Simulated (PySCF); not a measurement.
# C5H8OS: NMR shifts, electronic excitations and K edges in gas and solvents

Aim: compute the NMR shifts, electronic excitations and K edges of C5H8OS (`C=CCOC(C)=S`), and see what a dielectric continuum does where one was used.

Computed with PySCF 2.14.0, with density-fitted response routines of our own, on a single molecule, in the gas phase or a continuum. Atoms count from 0, in the outputs and in this text.

### Step 1. The molecule as given

15 atoms, charge 0, multiplicity 1; geometry from: GFN2-xTB. The atoms were then displaced at random by about 0.01 Å, so the start is not that level's minimum.

Bonds of the start (Å): C0–C1 1.34, C1–C2 1.50, C2–O3 1.38, O3–C4 1.35, C4–C5 1.49, C4–S6 1.64, C0–H7 1.08, C0–H8 1.05, C1–H9 1.07, C2–H10 1.10, C2–H11 1.11, C5–H12 1.09, C5–H13 1.10, C5–H14 1.10.

### Step 2. Geometry optimisation at PBE0-D3(BJ)/def2-SVP

What the job is given:

```
{"job": {"xc": "PBE0", "basis": "def2-SVP", "d3": "d3bj", "grid": 1, "shake": 0.01, "kind": "geom"}, "charge": 0, "multiplicity": 1}
C      3.072720     0.092040    -0.006580
C      1.880270    -0.333310    -0.436750
C      0.647980    -0.430740     0.416690
O     -0.415400     0.069870    -0.309800
C     -1.646760    -0.001960     0.244270
C     -2.731780     0.551250    -0.621930
S     -1.913970    -0.610720     1.740060
H      3.212260     0.459700     0.997500
H      3.911220     0.157630    -0.635850
H      1.742190    -0.664140    -1.443000
H      0.461890    -1.478740     0.707560
H      0.785140     0.143530     1.361410
H     -2.468980     1.532290    -1.017620
H     -3.670270     0.626270    -0.051080
H     -2.881860    -0.130330    -1.469090
```

Run with:

```bash
$ OMP_NUM_THREADS=1 python probes_run.py task.json out
```

The driver reads the jobs from task.json and runs them one after another.

Standard output:

```text
step   0  E = -667.95490638  max force = 0.042660
step   1  E = -667.95997246  max force = 0.008596
step   2  E = -667.95967378  max force = 0.006139
step   3  E = -667.96035948  max force = 0.001779
step   4  E = -667.96041126  max force = 0.001227
step   5  E = -667.96043140  max force = 0.000766
step   6  E = -667.96044372  max force = 0.001338
step   7  E = -667.96045827  max force = 0.000972
step   8  E = -667.96046311  max force = 0.000509
step   9  E = -667.96046385  max force = 0.000174
optimisation converged
```

Run time: 2.5 min. Hardware: 1 thread of AMD EPYC, shared host; peak memory 0.56 GiB.

The steps of the relaxation: (the energy doesn't fall at every step)

```csv
step,energy from step 0 (eV),largest force component (eV/Å)
0,0.0000,2.1937
1,-0.1379,0.4420
2,-0.1297,0.3157
3,-0.1484,0.0915
4,-0.1498,0.0631
5,-0.1503,0.0394
6,-0.1507,0.0688
7,-0.1511,0.0500
8,-0.1512,0.0262
9,-0.1512,0.0089
```

Distances of close pairs at the start and the end, largest changes first:

```csv
bond,before (Å),after (Å),change (Å)
C2–O3,1.382,1.425,+0.044
C0–H8,1.050,1.093,+0.042
C1–H9,1.068,1.096,+0.028
O3–C4,1.352,1.325,-0.027
C0–H7,1.078,1.095,+0.017
C1–C2,1.502,1.489,-0.013
C2–H11,1.114,1.102,-0.012
C5–H12,1.090,1.101,+0.011
```

The end geometry stands in the next job.

```csv
at the end point,value
point group (found at 0.08 Å tolerance),C1
"rotational constants (GHz, main isotopes)","4.588, 1.096, 0.916"
dipole moment (D),2.29
```

### Step 3. Nuclear shieldings: PBE0/pcSseg-1 in benzene

What the job is given:

```
{"job": {"kind": "nmr", "xc": "PBE0", "basis": "pcSseg-1", "solvent": "benzene", "pop": true}, "charge": 0, "multiplicity": 1}
C      3.020229     0.127272    -0.031211
C      1.854970    -0.393040    -0.413575
C      0.653356    -0.476496     0.461849
O     -0.455312     0.064937    -0.251803
C     -1.665231     0.011916     0.286029
C     -2.673395     0.604578    -0.646568
S     -2.008654    -0.625844     1.753463
H      3.150188     0.567434     0.962842
H      3.890404     0.127320    -0.692375
H      1.745125    -0.823724    -1.415793
H      0.412559    -1.520159     0.733419
H      0.784841     0.072896     1.408367
H     -2.336101     1.598737    -0.977970
H     -3.653175     0.675069    -0.164018
H     -2.750944    -0.027034    -1.546405
```

Level: GIAO PBE0/pcSseg-1 NMR shielding, non-relativistic, IEF-PCM benzene.

Standard output:

```text
coarse grid: 13104 points
cycle   1  E = -668.0983998346  dE =  8.609e-01  |g| = 5.589e-01  |ddm| = 3.460e+00
cycle   2  E = -668.0379973524  dE =  6.040e-02  |g| = 7.967e-01  |ddm| = 9.850e-01
cycle   3  E = -668.1668056756  dE = -1.288e-01  |g| = 1.038e-01  |ddm| = 5.982e-01
cycle   4  E = -668.1692185415  dE = -2.413e-03  |g| = 3.858e-02  |ddm| = 1.251e-01
cycle   5  E = -668.1695465341  dE = -3.280e-04  |g| = 1.752e-02  |ddm| = 4.833e-02
cycle   6  E = -668.1696123678  dE = -6.583e-05  |g| = 3.612e-03  |ddm| = 1.742e-02
cycle   7  E = -668.1696147569  dE = -2.389e-06  |g| = 1.305e-03  |ddm| = 3.712e-03
final grid: 121976 points
cycle   8  E = -668.2248074153  dE = -2.130e-05  |g| = 1.238e-02  |ddm| = 2.809e-02
cycle   9  E = -668.2247730865  dE =  3.433e-05  |g| = 1.832e-02  |ddm| = 1.940e-02
cycle  10  E = -668.2248374130  dE = -6.433e-05  |g| = 1.935e-03  |ddm| = 1.161e-02
cycle  11  E = -668.2248382544  dE = -8.414e-07  |g| = 1.843e-04  |ddm| = 1.582e-03
cycle  12  E = -668.2248382570  dE = -2.615e-09  |g| = 1.658e-04  |ddm| = 3.696e-04
cycle  13  E = -668.2248382643  dE = -7.233e-09  |g| = 2.354e-05  |ddm| = 1.660e-04
cycle  14  E = -668.2248382644  dE = -9.618e-11  |g| = 1.063e-05  |ddm| = 2.375e-05
converged SCF energy = -668.2248382644

GIAO shielding tensors (ppm)
atom      isotropic    diamagn.    paramagn.     s11        s22        s33       span
  0 C       55.899     253.796    -197.897    -60.193     68.416    159.475    219.668
  1 C       42.501     255.313    -212.812    -79.355     51.820    155.037    234.392
  2 C      108.526     246.982    -138.456     91.492     99.627    134.458     42.966
  3 O       39.499     404.359    -364.860   -210.616    105.484    223.628    434.243
  4 C      -45.107     254.791    -299.898   -219.109     -1.032     84.820    303.929
  5 C      148.840     247.621     -98.782    123.138    134.868    188.513     65.375
  6 S       93.437    1058.309    -964.871   -375.372     10.902    644.782   1020.153
  7 H       25.477      30.236      -4.758     22.074     24.965     29.393      7.319
  8 H       25.562      27.558      -1.995     22.744     24.804     29.140      6.397
  9 H       24.848      30.865      -6.017     23.189     23.803     27.553      4.363
 10 H       26.391      30.729      -4.338     22.387     27.246     29.539      7.152
 11 H       26.904      32.092      -5.187     22.711     26.582     31.420      8.709
 12 H       28.606      28.830      -0.224     24.779     27.774     33.263      8.484
 13 H       28.634      27.567       1.066     24.286     29.043     32.573      8.287
 14 H       28.519      28.091       0.428     25.029     27.271     33.257      8.228
```

Run time: 38 s. Hardware: 1 thread of AMD EPYC, shared host; peak memory 0.92 GiB.

Shifts follow as δ = σ(reference) − σ, with reference shieldings (ppm) from runs at the same level and on the same kind of geometry: ¹H TMS 31.25, ¹³C TMS 184.9, ¹⁷O H2O 338.8, ³³S CS2 496. The references are single molecules in the same continuum, so shifts against H2O, NH3, PH3, H3PO4 or CFCl3 are not on the usual liquid scales and can be off by tens of ppm. Atoms listed in one row are averaged.

| atoms | environment | σ (ppm) | δ (ppm) |
| --- | --- | --- | --- |
| C4 | thiocarbonyl carbon | -45.1 | 230.0 |
| C1 | alkene CH | 42.5 | 142.4 |
| C0 | terminal =CH2 carbon | 55.9 | 129.0 |
| C2 | allylic sp3 CH2 bonded to O | 108.5 | 76.4 |
| C5 | methyl carbon | 148.8 | 36.0 |
| H9 | hydrogen on an alkene CH | 24.85 | 6.41 |
| H7 | hydrogen on a terminal =CH2 carbon | 25.48 | 5.78 |
| H8 | hydrogen on a terminal =CH2 carbon | 25.56 | 5.69 |
| H10, H11 | hydrogen on an allylic sp3 CH2 bonded to O | 26.65 | 4.61 |
| H12, H13, H14 | hydrogen on a methyl carbon | 28.59 | 2.67 |
| O3 | oxygen bound to a thiocarbonyl carbon | 39.5 | 299.3 |
| S6 | thione sulfur | 93 | 402 |

The run also stored atomic charges by several schemes (e):

| atoms | Mulliken | IAO | Hirshfeld | ESP fit |
| --- | --- | --- | --- | --- |
| C0 | -0.17 | -0.30 | -0.09 | -0.48 |
| C1 | -0.25 | -0.14 | -0.05 | -0.20 |
| C2 | 0.09 | -0.07 | 0.00 | 0.41 |
| O3 | -0.42 | -0.28 | -0.07 | -0.35 |
| C4 | 0.00 | 0.16 | 0.12 | 0.44 |
| C5 | -0.21 | -0.44 | -0.12 | -0.58 |
| S6 | -0.19 | -0.22 | -0.21 | -0.37 |

Mayer bond orders: C0–C1 1.98, C1–C2 1.02, C2–O3 0.82, O3–C4 1.15, C4–C5 1.01, C4–S6 1.71.

### Step 4. Shielding tensors: PBE0/pcSseg-1 in chloroform

Same as in step 3 but for these lines:

```diff
@@ -1,2 +1,2 @@
-{"job": {"kind": "nmr", "xc": "PBE0", "basis": "pcSseg-1", "solvent": "benzene", "pop": true}, "charge": 0, "multiplicity": 1}
+{"job": {"kind": "nmr", "xc": "PBE0", "basis": "pcSseg-1", "solvent": "chloroform", "pop": false}, "charge": 0, "multiplicity": 1}
 C      3.020229     0.127272    -0.031211
```

With the program's defaults for keys left out, this is: GIAO PBE0/pcSseg-1 NMR shielding, non-relativistic, IEF-PCM chloroform.

Standard output:

```text
coarse grid: 13104 points
cycle   1  E = -668.1017095470  dE =  8.577e-01  |g| = 5.564e-01  |ddm| = 3.459e+00
cycle   2  E = -668.0454716897  dE =  5.624e-02  |g| = 7.860e-01  |ddm| = 9.499e-01
cycle   3  E = -668.1692665869  dE = -1.238e-01  |g| = 9.748e-02  |ddm| = 5.601e-01
cycle   4  E = -668.1714075510  dE = -2.141e-03  |g| = 3.273e-02  |ddm| = 1.083e-01
cycle   5  E = -668.1716545079  dE = -2.470e-04  |g| = 1.079e-02  |ddm| = 3.455e-02
cycle   6  E = -668.1716795638  dE = -2.506e-05  |g| = 3.876e-03  |ddm| = 1.236e-02
cycle   7  E = -668.1716823293  dE = -2.766e-06  |g| = 1.196e-03  |ddm| = 3.680e-03
final grid: 121976 points
cycle   8  E = -668.2268636598  dE = -2.156e-05  |g| = 1.246e-02  |ddm| = 2.783e-02
cycle   9  E = -668.2268303359  dE =  3.332e-05  |g| = 1.845e-02  |ddm| = 1.876e-02
cycle  10  E = -668.2268934035  dE = -6.307e-05  |g| = 1.969e-03  |ddm| = 1.105e-02
cycle  11  E = -668.2268942614  dE = -8.579e-07  |g| = 2.089e-04  |ddm| = 1.635e-03
cycle  12  E = -668.2268942665  dE = -5.106e-09  |g| = 1.691e-04  |ddm| = 3.849e-04
cycle  13  E = -668.2268942739  dE = -7.409e-09  |g| = 1.886e-05  |ddm| = 1.590e-04
cycle  14  E = -668.2268942740  dE = -6.594e-11  |g| = 8.073e-06  |ddm| = 1.998e-05
converged SCF energy = -668.2268942740

GIAO shielding tensors (ppm)
atom      isotropic    diamagn.    paramagn.     s11        s22        s33       span
  0 C       55.411     253.852    -198.442    -60.787     67.079    159.941    220.729
  1 C       42.647     255.336    -212.689    -79.171     51.870    155.244    234.415
  2 C      108.418     247.198    -138.779     91.191     99.275    134.789     43.599
  3 O       36.949     404.439    -367.490   -214.287     99.792    225.343    439.629
  4 C      -46.624     254.764    -301.387   -219.348     -5.536     85.012    304.361
  5 C      148.527     247.576     -99.049    123.043    133.754    188.784     65.741
  6 S      113.021    1058.453    -945.432   -334.401     28.348    645.117    979.519
  7 H       25.413      30.157      -4.745     22.018     24.888     29.331      7.313
  8 H       25.497      27.511      -2.014     22.688     24.749     29.054      6.366
  9 H       24.804      30.821      -6.017     23.133     23.789     27.491      4.357
 10 H       26.372      30.708      -4.336     22.357     27.230     29.528      7.171
 11 H       26.867      32.051      -5.184     22.661     26.553     31.388      8.727
 12 H       28.533      28.716      -0.183     24.695     27.678     33.226      8.531
 13 H       28.621      27.523       1.097     24.274     29.019     32.570      8.295
 14 H       28.437      27.960       0.477     24.931     27.166     33.214      8.283
```

It took 35 s on 1 thread of AMD EPYC, shared host; peak memory 0.87 GiB.

In short: δ C4 231.8, C1 142.5, C0 129.8, C2 76.7, H9 6.44, H7 5.83 ppm.

(Continued in part 2 of 2.)
